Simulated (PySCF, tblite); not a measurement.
**C4H7FSeSi2: geometry, infrared bands and NMR shifts**

Wanted: the infrared bands and NMR shifts of C4H7FSeSi2 (`C#C/C(=C\F)[SiH2][Se][SiH3]`), by calculation.

The runs use tblite 0.8.0 and PySCF 2.14.0, with density-fitted response routines of our own; the level of theory stands in each step. All values are computed, except where a source is named. Atoms are numbered from 0 throughout.

## Step 1: Starting geometry

15 atoms, charge 0, multiplicity 1; geometry from: force field or distance geometry start.

Bonds of the start (Å): C0–C1 1.19, C1–C2 1.46, C2–C3 1.31, C3–F4 1.35, C2–Si5 1.82, Si5–Se6 2.28, Se6–Si7 2.31, C0–H8 1.07, C3–H9 1.10, Si5–H10 1.45, Si5–H11 1.48, Si7–H12 1.47, Si7–H13 1.46, Si7–H14 1.47.

## Step 2: Optimising the geometry with GFN2-xTB

Job settings and geometry (Å):

```
{"job": {"kind": "relax", "xc": "GFN2-xTB", "basis": "xTB"}, "charge": 0, "multiplicity": 1}
C     -3.132700     1.341000    -1.373900
C     -2.413100     0.529500    -0.888000
C     -1.544600    -0.466900    -0.276200
C     -2.094600    -1.358400     0.512400
F     -3.409000    -1.426100     0.825900
Si     0.231900    -0.425100    -0.656100
Se     1.489300    -1.455100     0.937200
Si     3.457800    -0.259700     1.074900
H     -3.793000     2.064900    -1.793200
H     -1.402800    -2.096200     0.954600
H      0.494300    -1.024300    -1.954700
H      0.657700     0.996800    -0.635700
H      3.558400     0.511700    -0.167700
H      4.607300    -1.136200     1.249700
H      3.288700     0.706600     2.168900
```

Command:

```
> OMP_NUM_THREADS=1 python probes_run.py task.json out
```

One launch serves the whole session: the jobs run in the order shown.

The program printed:

```text
step      E/eV     max force
  0    -637.98312    3.153
  1    -638.01030    5.366
  2    -638.13860    1.631
  3    -638.16440    0.953
  4    -638.18033    0.456
  5    -638.20032    0.397
  6    -638.20993    0.396
  7    -638.21413    0.201
  8    -638.21789    0.175
  9    -638.22117    0.173
 10    -638.22455    0.206
 11    -638.22780    0.192
 12    -638.23073    0.122
 13    -638.23254    0.111
 14    -638.23347    0.072
 15    -638.23414    0.087
 16    -638.23494    0.090
 17    -638.23605    0.123
 18    -638.23724    0.124
 19    -638.23811    0.084
 20    -638.23865    0.075
 21    -638.23903    0.063
 22    -638.23932    0.045
 23    -638.23952    0.039
 24    -638.23970    0.035
 25    -638.23994    0.063
 26    -638.24028    0.076
 27    -638.24069    0.057
 28    -638.24106    0.055
 29    -638.24135    0.063
 30    -638.24161    0.054
 31    -638.24184    0.042
 32    -638.24202    0.039
 33    -638.24214    0.032
 34    -638.24224    0.032
 35    -638.24237    0.034
 36    -638.24250    0.034
 37    -638.24261    0.029
 38    -638.24268    0.019
 39    -638.24273    0.018
 40    -638.24279    0.021
 41    -638.24288    0.031
 42    -638.24298    0.027
 43    -638.24305    0.022
 44    -638.24311    0.025
 45    -638.24318    0.027
 46    -638.24332    0.048
 47    -638.24361    0.069
 48    -638.24412    0.083
 49    -638.24474    0.079
 50    -638.24527    0.057
 51    -638.24567    0.048
 52    -638.24608    0.077
 53    -638.24684    0.099
 54    -638.24806    0.118
 55    -638.24926    0.113
 56    -638.25006    0.082
 57    -638.25063    0.058
 58    -638.25098    0.079
 59    -638.25144    0.056
 60    -638.25207    0.057
 61    -638.25240    0.055
 62    -638.25302    0.081
 63    -638.25384    0.093
 64    -638.25484    0.069
 65    -638.25538    0.064
 66    -638.25556    0.044
 67    -638.25576    0.044
 68    -638.25590    0.029
 69    -638.25617    0.022
 70    -638.25638    0.033
 71    -638.25663    0.037
 72    -638.25679    0.031
 73    -638.25692    0.022
 74    -638.25700    0.023
 75    -638.25707    0.028
 76    -638.25715    0.036
 77    -638.25726    0.038
 78    -638.25739    0.030
 79    -638.25752    0.020
 80    -638.25760    0.019
 81    -638.25764    0.020
 82    -638.25768    0.020
 83    -638.25773    0.019
 84    -638.25780    0.019
 85    -638.25788    0.019
 86    -638.25794    0.014
 87    -638.25798    0.016
 88    -638.25801    0.015
 89    -638.25806    0.018
 90    -638.25815    0.021
 91    -638.25827    0.023
 92    -638.25840    0.029
 93    -638.25851    0.034
 94    -638.25862    0.032
 95    -638.25875    0.030
 96    -638.25893    0.034
 97    -638.25910    0.030
 98    -638.25919    0.022
 99    -638.25925    0.023
100    -638.25933    0.024
101    -638.25947    0.033
102    -638.25971    0.045
103    -638.26000    0.038
104    -638.26020    0.050
105    -638.26030    0.081
106    -638.26043    0.033
107    -638.26065    0.055
108    -638.26117    0.136
109    -638.26196    0.135
110    -638.26256    0.128
111    -638.26323    0.048
112    -638.26366    0.049
113    -638.26398    0.045
114    -638.26424    0.052
115    -638.26485    0.061
116    -638.26548    0.080
117    -638.26593    0.071
118    -638.26665    0.064
119    -638.26702    0.051
120    -638.26749    0.050
121    -638.26769    0.041
122    -638.26804    0.034
123    -638.26841    0.039
124    -638.26870    0.049
125    -638.26909    0.049
126    -638.26950    0.048
127    -638.26989    0.042
128    -638.27020    0.045
129    -638.27046    0.046
130    -638.27066    0.033
131    -638.27083    0.037
132    -638.27096    0.028
133    -638.27105    0.018
134    -638.27112    0.021
135    -638.27121    0.025
136    -638.27129    0.022
137    -638.27134    0.014
138    -638.27137    0.010
139    -638.27138    0.013
140    -638.27139    0.012
141    -638.27141    0.012
142    -638.27143    0.014
143    -638.27146    0.016
144    -638.27149    0.012
145    -638.27152    0.012
146    -638.27156    0.010
```


Relaxation path: (not every step is listed)

| step | energy from step 0 (eV) | largest force (eV/Å) |
| --- | --- | --- |
| 0 | 0.0000 | 3.1533 |
| 1 | -0.0272 | 5.3658 |
| 2 | -0.1555 | 1.6308 |
| 3 | -0.1813 | 0.9526 |
| 4 | -0.1972 | 0.4558 |
| 5 | -0.2172 | 0.3971 |
| 6 | -0.2268 | 0.3960 |
| 7 | -0.2310 | 0.2007 |
| 8 | -0.2348 | 0.1752 |
| 21 | -0.2559 | 0.0631 |
| 34 | -0.2591 | 0.0322 |
| 47 | -0.2605 | 0.0687 |
| 60 | -0.2690 | 0.0569 |
| 73 | -0.2738 | 0.0218 |
| 86 | -0.2748 | 0.0137 |
| 99 | -0.2761 | 0.0234 |
| 112 | -0.2805 | 0.0492 |
| 125 | -0.2860 | 0.0490 |
| 138 | -0.2883 | 0.0100 |
| 141 | -0.2883 | 0.0120 |
| 142 | -0.2883 | 0.0144 |
| 143 | -0.2883 | 0.0158 |
| 144 | -0.2884 | 0.0122 |
| 145 | -0.2884 | 0.0124 |
| 146 | -0.2884 | 0.0097 |

Close pairs (by a distance rule), those that changed most:

| bond | before (Å) | after (Å) | change (Å) |
| --- | --- | --- | --- |
| C2–Si5 | 1.817 | 1.885 | +0.068 |
| C1–C2 | 1.457 | 1.409 | -0.047 |
| Se6–Si7 | 2.307 | 2.285 | -0.023 |
| C3–H9 | 1.104 | 1.082 | -0.022 |
| C2–C3 | 1.311 | 1.332 | +0.021 |
| Si5–H11 | 1.484 | 1.464 | -0.021 |
| C0–H8 | 1.066 | 1.049 | -0.017 |
| C3–F4 | 1.353 | 1.339 | -0.014 |

The final coordinates are the input of the step that follows.

## Step 3: Vibrational analysis with GFN2-xTB

Job settings and geometry (Å):

```
{"job": {"kind": "ir", "xc": "GFN2-xTB", "basis": "xTB"}, "charge": 0, "multiplicity": 1}
C     -3.227981     1.102379    -1.599310
C     -2.490184     0.417200    -0.944982
C     -1.601430    -0.369685    -0.185808
C     -2.019680    -1.408340     0.535743
F     -3.303282    -1.783030     0.598609
Si     0.213580     0.134126    -0.258624
Se     1.395609    -1.301191     1.070656
Si     3.511169    -0.474388     0.825794
H     -3.886083     1.689098    -2.167519
H     -1.379392    -2.043735     1.133026
H      0.711770     0.030244    -1.631102
H      0.384682     1.496859     0.247740
H      3.850024    -0.529885    -0.591459
H      4.325616    -1.360468     1.640505
H      3.511169     0.903151     1.304818
```

The program printed:

```text
mode    cm-1     km/mol
  1      17.7      0.80
  2      28.7      2.61
  3      48.5      0.31
  4      59.4      0.38
  5     100.3      0.90
  6     109.3      0.17
  7     176.4      0.06
  8     191.7      2.47
  9     244.3      6.26
 10     342.6     19.37
 11     359.2     36.49
 12     383.0     27.24
 13     438.7     17.90
 14     457.6     20.70
 15     498.7     16.16
 16     515.9     81.33
 17     531.5     41.37
 18     566.6      9.92
 19     629.6     14.48
 20     660.5      2.86
 21     675.1    564.49
 22     744.1    153.22
 23     744.8    579.43
 24     755.3     81.60
 25     767.0     48.18
 26     778.2    403.63
 27     798.6      0.16
 28    1066.8     36.12
 29    1121.1    211.75
 30    1276.8      2.55
 31    1640.0    170.59
 32    2244.6    245.29
 33    2247.7      9.64
 34    2254.6    109.06
 35    2300.4    328.25
 36    2302.9    188.86
 37    2350.0    199.43
 38    3056.3     22.84
 39    3396.4      7.94
```

Which atoms move in the most intense modes:

| cm⁻¹ | km/mol | atoms |
| --- | --- | --- |
| 675 | 564.5 | H11 41 %, H10 41 % |
| 745 | 579.4 | H13 36 %, H14 31 %, H12 20 % |
| 778 | 403.6 | H14 24 %, H12 24 %, H10 18 %, H11 18 % |
| 1121 | 211.8 | C2 34 %, C3 24 %, H9 16 %, F4 16 % |
| 2245 | 245.3 | H11 48 %, H10 46 % |
| 2300 | 328.2 | H14 80 %, H12 14 % |
| 2303 | 188.9 | H12 81 %, H14 15 % |
| 2350 | 199.4 | H13 95 % |

## Step 4: NMR shieldings: PBE0/pcSseg-1

Settings changed since step 3:

```diff
@@ -1,2 +1,2 @@
-{"job": {"kind": "ir", "xc": "GFN2-xTB", "basis": "xTB"}, "charge": 0, "multiplicity": 1}
+{"job": {"kind": "nmr", "xc": "PBE0", "basis": "pcSseg-1"}, "charge": 0, "multiplicity": 1}
 C     -3.227981     1.102379    -1.599310
```

Method: GIAO PBE0/pcSseg-1 NMR shielding, non-relativistic, gas phase.

The program printed:

```text
coarse grid: 63480 points
cycle   1  E = -3235.7793778831  dE = -8.874e-02  |g| = 8.270e-01  |ddm| = 3.973e+00
cycle   2  E = -3235.7395875049  dE =  3.979e-02  |g| = 7.758e-01  |ddm| = 1.234e+00
cycle   3  E = -3235.8344993184  dE = -9.491e-02  |g| = 2.645e-01  |ddm| = 8.842e-01
cycle   4  E = -3235.8492046800  dE = -1.471e-02  |g| = 7.833e-02  |ddm| = 2.748e-01
cycle   5  E = -3235.8505027334  dE = -1.298e-03  |g| = 3.625e-02  |ddm| = 8.507e-02
cycle   6  E = -3235.8507856773  dE = -2.829e-04  |g| = 7.742e-03  |ddm| = 3.295e-02
cycle   7  E = -3235.8507998077  dE = -1.413e-05  |g| = 3.032e-03  |ddm| = 1.100e-02
cycle   8  E = -3235.8508016378  dE = -1.830e-06  |g| = 7.620e-04  |ddm| = 3.854e-03
final grid: 130968 points
cycle   9  E = -3235.8508037166  dE =  1.069e-07  |g| = 1.122e-03  |ddm| = 2.652e-03
cycle  10  E = -3235.8508032737  dE =  4.429e-07  |g| = 1.829e-03  |ddm| = 3.242e-03
cycle  11  E = -3235.8508039955  dE = -7.218e-07  |g| = 1.831e-04  |ddm| = 2.022e-03
cycle  12  E = -3235.8508040043  dE = -8.825e-09  |g| = 4.216e-05  |ddm| = 2.114e-04
cycle  13  E = -3235.8508040048  dE = -4.188e-10  |g| = 7.015e-06  |ddm| = 3.846e-05
converged SCF energy = -3235.8508040048

GIAO shielding tensors (ppm)
atom      isotropic    diamagn.    paramagn.     s11        s22        s33       span
  0 C       89.741     257.033    -167.291     29.928     45.398    193.898    163.970
  1 C      107.970     247.413    -139.443      6.723     14.529    302.657    295.934
  2 C       89.652     263.746    -174.094      5.886     98.685    164.385    158.500
  3 C       10.582     248.100    -237.518    -97.787     51.873     77.660    175.446
  4 F      238.410     468.057    -229.647     80.336    219.513    415.381    335.045
  5 Si     383.553     881.111    -497.559    362.831    364.777    423.050     60.219
  6 Se    2454.866    3005.977    -551.111   2299.900   2457.745   2606.955    307.055
  7 Si     411.875     879.202    -467.326    376.721    404.361    454.544     77.824
  8 H       28.558      33.168      -4.610     24.496     24.982     36.197     11.702
  9 H       24.680      30.414      -5.734     19.164     23.397     31.480     12.316
 10 H       26.495      30.029      -3.534     21.897     25.410     32.179     10.282
 11 H       26.500      30.234      -3.734     21.886     25.434     32.179     10.293
 12 H       26.949      28.308      -1.359     22.325     24.853     33.669     11.344
 13 H       27.011      27.950      -0.939     22.573     24.572     33.889     11.317
 14 H       26.943      28.414      -1.471     22.313     24.841     33.676     11.363
```

Run time: 33 s. Hardware: 1 thread of Arm Neoverse V2, shared host; peak memory 0.87 GiB.

The references, computed at this level on geometries of the same kind, shield at (ppm): 1H TMS 31.72, 13C TMS 186.9, 29Si TMS 349.2, 19F CFCl3 170.9, 77Se Me2Se 1758. Their shielding less the atom's gives the shift. The references are single molecules in the gas phase, so shifts against H2O, NH3, PH3, H3PO4 or CFCl3 are not on the usual liquid scales and can be off by tens of ppm. Atoms listed in one row are averaged.

| atoms | environment | σ (ppm) | δ (ppm) |
| --- | --- | --- | --- |
| C3 | alkene CH | 10.6 | 176.3 |
| C2 | fully substituted alkene carbon | 89.7 | 97.3 |
| C0 | terminal alkyne carbon | 89.7 | 97.2 |
| C1 | alkyne carbon | 108.0 | 79.0 |
| H9 | hydrogen on an alkene CH | 24.68 | 7.04 |
| H10, H11 | hydrogen on a silicon bonded to C, Se | 26.50 | 5.22 |
| H12, H13, H14 | hydrogen on a silicon bonded to Se | 26.97 | 4.75 |
| H8 | hydrogen on a terminal alkyne carbon | 28.56 | 3.16 |
| F4 | vinylic fluorine | 238.4 | -67.5 |
| Si5 | silicon bonded to C, Se, 2 H | 383.6 | -34.4 |
| Si7 | silicon bonded to Se, 3 H | 411.9 | -62.7 |
| Se6 | selenium bonded to 2 Si | 2455 | -697 |

Charges from the same density, by scheme (e):

| atoms | Mulliken | IAO | Hirshfeld | ESP fit |
| --- | --- | --- | --- | --- |
| C0 | -0.34 | -0.23 | -0.10 | -0.49 |
| C1 | 0.39 | -0.02 | -0.05 | 0.20 |
| C2 | -0.68 | -0.34 | -0.11 | -0.18 |
| C3 | 0.36 | 0.19 | 0.07 | 0.10 |
| F4 | -0.25 | -0.25 | -0.07 | -0.15 |
| Si5 | 0.77 | 0.67 | 0.30 | 0.08 |
| Se6 | -0.66 | -0.36 | -0.14 | -0.33 |
| Si7 | 0.52 | 0.50 | 0.29 | 0.35 |

Mayer bond orders: C0–C1 2.36, C1–C2 1.11, C2–C3 1.78, C3–F4 1.01, C2–Si5 0.82, Si5–Se6 0.92, Se6–Si7 0.92.

## Step 5: What came out

| quantity | value |
| --- | --- |
| strongest single infrared mode (GFN2-xTB) | 745 cm⁻¹, 579 km/mol |
| zero-point energy (GFN2-xTB) | 52.7 kcal/mol |
| 13C shifts against TMS (PBE0/pcSseg-1) | 176.3, 97.3, 97.2, 79.0 ppm |
| 1H shifts against TMS (PBE0/pcSseg-1, means over atoms taken as alike) | 7.04, 5.22, 4.75, 3.16 ppm |
| 19F shifts against CFCl3 (PBE0/pcSseg-1) | -67.5 ppm |
| 29Si shifts against TMS (PBE0/pcSseg-1) | -34.4, -62.7 ppm |
| 77Se shifts against Me2Se (PBE0/pcSseg-1) | -697 ppm |

What this shows: Relaxing lowered the energy by 0.288 eV in 146 steps; the close pair that moved most is C2–Si5, from 1.817 to 1.885 Å. No mode is imaginary among the 39: a minimum at this level. GFN2-xTB is a fitted tight-binding method: band positions and strengths are rough. Its intensities can rank the bands wrongly. H9 (hydrogen on an alkene CH) lies farthest downfield among hydrogen, at 7.04 ppm; attached to an sp2 carbon and in the plane of the double bond. At PBE0/pcSseg-1: The largest span, 335 ppm, is at F4, where the paramagnetic term is -230 ppm. Spin-orbit coupling is left out, which matters for shieldings and couplings at and beside the heavy atoms.
